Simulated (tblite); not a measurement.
**AgH3O2 (SMILES [OH][Ag-][OH2+]) at GFN1-xTB**

Aim: the electronic atomisation energy of AgH3O2 at GFN1-xTB, from 4 runs. Input form: a Python script.

The results are computed with tblite 0.8.0.

12 further runs of the same task are left out: 12 set aside as unsound or not needed.

## 1. The molecule

The species is AgH3O2 (6 atoms), meant as a singlet with charge 0. As SMILES, `[OH][Ag-][OH2+]`. Geometry: optimised at GFN1-xTB. This is one conformer, not always the lowest.

Bond lengths: O1–Ag2 2.039 Å, Ag2–O3 2.492 Å, O1–H4 0.953 Å, O3–H5 0.959 Å, O3–H6 0.959 Å. Angles: O1–Ag2–O3 115.1°, Ag2–O1–H4 127.0°, Ag2–O3–H5 103.7°, Ag2–O3–H6 103.7°, H5–O3–H6 106.5°.

## 2. Vibrational wavenumbers at GFN1-xTB

The input, start.xyz:

```xyz
6

O     -1.085583    -1.609494    -0.558693
Ag    -0.947099     0.424197    -0.610924
O      1.041987     1.377357     0.548035
H     -1.771253    -2.148174    -0.944107
H      1.782594     0.934858     0.129551
H      0.979343     1.021236     1.436138
```

The input, script.py:

```python
import json
import numpy as np
from tblite.interface import Calculator
from tblite.interface import symbols_to_numbers
from ase.data import atomic_masses

symbols = list(map(str, np.loadtxt("start.xyz", skiprows=2, usecols=0, dtype=str, ndmin=1)))
numbers = np.array(symbols_to_numbers(symbols))
positions = np.loadtxt("start.xyz", skiprows=2, usecols=(1, 2, 3), ndmin=2) / 0.529177210903

tb = Calculator("GFN1-xTB", numbers, positions, charge=0, uhf=0)
tb.set("verbosity", 0)
tb.set("accuracy", 0.01)
result = tb.singlepoint()
h = 0.005  # bohr
n = positions.size
H, D = np.zeros((n, n)), np.zeros((n, 3))
for a in range(n):
    g, d = [], []
    for sign in (1, -1):
        x = positions.ravel().copy()
        x[a] += sign * h
        tb.update(x.reshape(-1, 3))
        y = tb.singlepoint()
        g.append(y.get('gradient').ravel())
        d.append(y.get('dipole'))
    H[a], D[a] = (g[0] - g[1]) / (2 * h), (d[0] - d[1]) / (2 * h)
mass = np.repeat(atomic_masses[numbers], 3)
H = (H + H.T) / 2 / np.sqrt(np.outer(mass, mass))
# project out translations and rotations
com = positions - atomic_masses[numbers] @ positions / atomic_masses[numbers].sum()
T = [np.tile(v, len(numbers)) for v in np.eye(3)] + [np.cross(com, v).ravel() for v in np.eye(3)]
U, sv, _ = np.linalg.svd((np.array(T) * np.sqrt(mass)).T)
Q = U[:, (sv > 1e-3 * sv.max()).sum():]
w, V = np.linalg.eigh(Q.T @ H @ Q)
freq = np.sign(w) * np.sqrt(np.abs(w)) * 5140.487
inten = (((Q @ V).T / np.sqrt(mass)) @ D) ** 2
inten = inten.sum(axis=1) * 974.88
print(f"E = {result.get('energy'):.8f} Eh, max gradient {np.abs(result.get('gradient')).max():.2e} Eh/bohr")
print("mode   frequency/cm^-1   IR/(km/mol)")
for i, (v, s) in enumerate(zip(freq, inten), 1):
    print(f"{i:4d} {v:14.2f} {s:14.3f}")
zpe = freq[freq > 0].sum() / 2 / 219474.63
print(f"imaginary modes: {(freq < -10).sum()}, zero-point energy {zpe:.6f} Eh = {zpe * 627.5095:.4f} kcal/mol")
out = {k: np.asarray(result.get(k)).tolist() for k in ("energy", "gradient", "charges", "dipole", "orbital-energies", "orbital-occupations")}
out.update(symbols=symbols, positions=(positions * 0.529177210903).tolist(), frequencies=freq.tolist(), intensities=inten.tolist(), zpe=zpe)
json.dump(out, open("results.json", "w"))
```

Launch:

```console
$ python script.py
```

Output:

```text
E = -14.81887917 Eh, max gradient 2.18e-05 Eh/bohr
mode   frequency/cm^-1   IR/(km/mol)
   1          21.00         26.582
   2          51.77        135.462
   3         225.05          3.123
   4         245.03        217.175
   5         335.16         62.442
   6         389.06        678.421
   7         457.55        129.714
   8         536.86        229.453
   9        1429.87        243.941
  10        3657.12         63.075
  11        3757.36         85.022
  12        3758.19         15.063
imaginary modes: 0, zero-point energy 0.033863 Eh = 21.2492 kcal/mol
```

Run time: 0.3 s. Hardware: 1 thread of Intel Xeon at 2.70GHz, shared host.

## 3. The Ag atom: the energy at GFN1-xTB

The input, xtb_job.py:

```python
import json
import numpy as np
from tblite.interface import Calculator

symbols = ["Ag"]
numbers = np.array([47])
positions = np.array([  # bohr
    [0.000000, 0.000000, 0.000000],
])

calc = Calculator("GFN1-xTB", numbers, positions, charge=0, uhf=1)
calc.set("accuracy", 0.1)
calc.add("spin-polarization", 1.0)
wfn = calc.singlepoint()

print(f"E(total): {wfn.get('energy') * 627.5095:.8f} kcal/mol")
eps = np.atleast_2d(wfn.get("orbital-energies")) * 27.211386
occ = np.atleast_2d(wfn.get("orbital-occupations"))
filled = occ.sum(axis=0) if eps.shape[0] == 1 else occ[0]
homo = np.nonzero(filled > 0.5)[0].max()
print(f"HOMO {eps[0, homo]:.4f} eV")
if homo + 1 < eps.shape[1]:
    print(f"LUMO {eps[0, homo + 1]:.4f} eV, gap {eps[0, homo + 1] - eps[0, homo]:.4f} eV")
mu = wfn.get("dipole") * 2.541746
print(f"dipole: {np.linalg.norm(mu):.4f} D, components " + " ".join(f"{c:.4f}" for c in mu))
q = wfn.get("charges")
print("Charges:", " ".join(f"{s}{i + 1}={c:+.4f}" for i, (s, c) in enumerate(zip(symbols, q))))
out = {k: np.asarray(wfn.get(k)).tolist() for k in ("energy", "gradient", "charges", "dipole", "orbital-energies", "orbital-occupations")}
out.update(symbols=symbols, positions=(positions * 0.529177210903).tolist())
json.dump(out, open("results.json", "w"))
```

Run the same way, it converges to -3.77034 Eh (log not shown).

## 4. The H atom: a single-point energy at GFN1-xTB

The input, input.xyz:

```xyz
1

H      0.000000     0.000000     0.000000
```

The input, script.py:

```python
import json
import numpy as np
from tblite.interface import Calculator
from tblite.interface import symbols_to_numbers

symbols = list(map(str, np.loadtxt("input.xyz", skiprows=2, usecols=0, dtype=str, ndmin=1)))
numbers = np.array(symbols_to_numbers(symbols))
positions = np.loadtxt("input.xyz", skiprows=2, usecols=(1, 2, 3), ndmin=2) / 0.5291772

calc = Calculator("GFN1-xTB", numbers, positions, charge=0, uhf=1)
calc.set("accuracy", 0.1)
calc.add("spin-polarization", 1.0)
wfn = calc.singlepoint()

print(f"total energy: {wfn.get('energy') * 27.211386:.8f} eV")
eps = np.atleast_2d(wfn.get("orbital-energies")) * 27.211386
occ = np.atleast_2d(wfn.get("orbital-occupations"))
filled = occ.sum(axis=0) if eps.shape[0] == 1 else occ[0]
homo = np.nonzero(filled > 0.5)[0].max()
print("  MO   occupation   energy/eV")
for i in range(max(0, homo - 4), min(eps.shape[1], homo + 5)):
    print(f"{i + 1:4d} {filled[i]:10.4f} {eps[0, i]:12.4f}")
mu = wfn.get("dipole") * 2.541746
print(f"dipole: {np.linalg.norm(mu):.4f} D, components " + " ".join(f"{c:.4f}" for c in mu))
q = wfn.get("charges")
print("Charges:", " ".join(f"{s}{i + 1}={c:+.4f}" for i, (s, c) in enumerate(zip(symbols, q))))
out = {k: np.asarray(wfn.get(k)).tolist() for k in ("energy", "gradient", "charges", "dipole", "orbital-energies", "orbital-occupations")}
out.update(symbols=symbols, positions=(positions * 0.529177210903).tolist())
json.dump(out, open("results.json", "w"))
```

Launch:

```console
$ python script.py
```

Output:

```text
------------------------------------------------------------
  cycle        total energy    energy error   density error
------------------------------------------------------------
      1    -0.4372419744618  -4.3724197E-01   5.0000000E-01
      2    -0.4372419744618   0.0000000E+00   3.0000000E-01
      3    -0.4372419744618   0.0000000E+00   1.7998200E-05
      4    -0.4372419744618   0.0000000E+00   1.4044321E-14
------------------------------------------------------------

 total:                                   0.001 sec
total energy: -11.89796014 eV
  MO   occupation   energy/eV
   1     1.0000     -12.8725
   2     0.0000      -4.1209
dipole: 0.0000 D, components 0.0000 0.0000 0.0000
Charges: H1=+0.0000
```

Run time: 0.24 s. Hardware: 1 thread of Intel Xeon at 2.70GHz, shared host.

## 5. The O atom: a single-point energy at GFN1-xTB

The input, run.py:

```python
import json
import numpy as np
from tblite.interface import Calculator

symbols = ["O"]
numbers = np.array([8])
positions = np.array([  # bohr
    [0.000000, 0.000000, 0.000000],
])

calculator = Calculator("GFN1-xTB", numbers, positions, charge=0, uhf=2)
calculator.set("verbosity", 0)
calculator.set("accuracy", 0.1)
calculator.add("spin-polarization", 1.0)
result = calculator.singlepoint()

print(f"total energy: {result.get('energy') * 2625.4996:.8f} kJ/mol")
eps = np.atleast_2d(result.get("orbital-energies")) * 27.211386
occ = np.atleast_2d(result.get("orbital-occupations"))
filled = occ.sum(axis=0) if eps.shape[0] == 1 else occ[0]
homo = np.nonzero(filled > 0.5)[0].max()
print(f"HOMO {eps[0, homo]:.4f} eV")
if homo + 1 < eps.shape[1]:
    print(f"LUMO {eps[0, homo + 1]:.4f} eV, gap {eps[0, homo + 1] - eps[0, homo]:.4f} eV")
mu = result.get("dipole") * 2.541746
print(f"|mu|: {np.linalg.norm(mu):.4f} D, components " + " ".join(f"{c:.4f}" for c in mu))
q = result.get("charges")
print("Charges:", " ".join(f"{s}{i + 1}={c:+.4f}" for i, (s, c) in enumerate(zip(symbols, q))))
out = {k: np.asarray(result.get(k)).tolist() for k in ("energy", "gradient", "charges", "dipole", "orbital-energies", "orbital-occupations")}
out.update(symbols=symbols, positions=(positions * 0.529177210903).tolist())
json.dump(out, open("results.json", "w"))
```

Run the same way, it converges to -4.40654 Eh (log not shown).

## 6. Outcome

Level: GFN1-xTB.

| quantity | value |
| --- | --- |
| molecule: total energy | -14.81888 Eh |
| molecule: dipole moment | 3.66 D |
| molecule: HOMO energy | -10.36 eV |
| molecule: LUMO energy | -7.36 eV |
| molecule: HOMO–LUMO gap | 3.01 eV |
| molecule: largest force on an atom | 0.001 eV/Å |
| molecule: lowest harmonic wavenumber | 21 cm⁻¹ |
| molecule: highest harmonic wavenumber | 3758 cm⁻¹ |
| molecule: zero-point energy | 88.9 kJ/mol |
| Ag atom: total energy | -3.77034 Eh |
| Ag atom: dipole moment | 0.00 D |
| Ag atom: HOMO energy (as the program lists it) | -7.13 eV |
| Ag atom: LUMO energy (as the program lists it) | -4.45 eV |
| Ag atom: largest force on an atom | 0.000 eV/Å |
| H atom: total energy | -0.43724 Eh |
| H atom: dipole moment | 0.00 D |
| H atom: HOMO energy (as the program lists it) | -12.87 eV |
| H atom: largest force on an atom | 0.000 eV/Å |
| O atom: total energy | -4.40654 Eh |
| O atom: dipole moment | 0.00 D |
| O atom: HOMO energy (as the program lists it) | -19.40 eV |
| O atom: largest force on an atom | 0.000 eV/Å |
| electronic atomisation energy | 25.136 eV |

Taking the molecule apart into free atoms costs 25.14 eV (580 kcal/mol), before zero-point energy and without spin-orbit coupling. Tight-binding and semi-empirical models aren't fitted to free atoms, so this value can be far from the true one. All 12 modes (molecule) are real, though the softest (21 cm⁻¹) is within numerical noise.
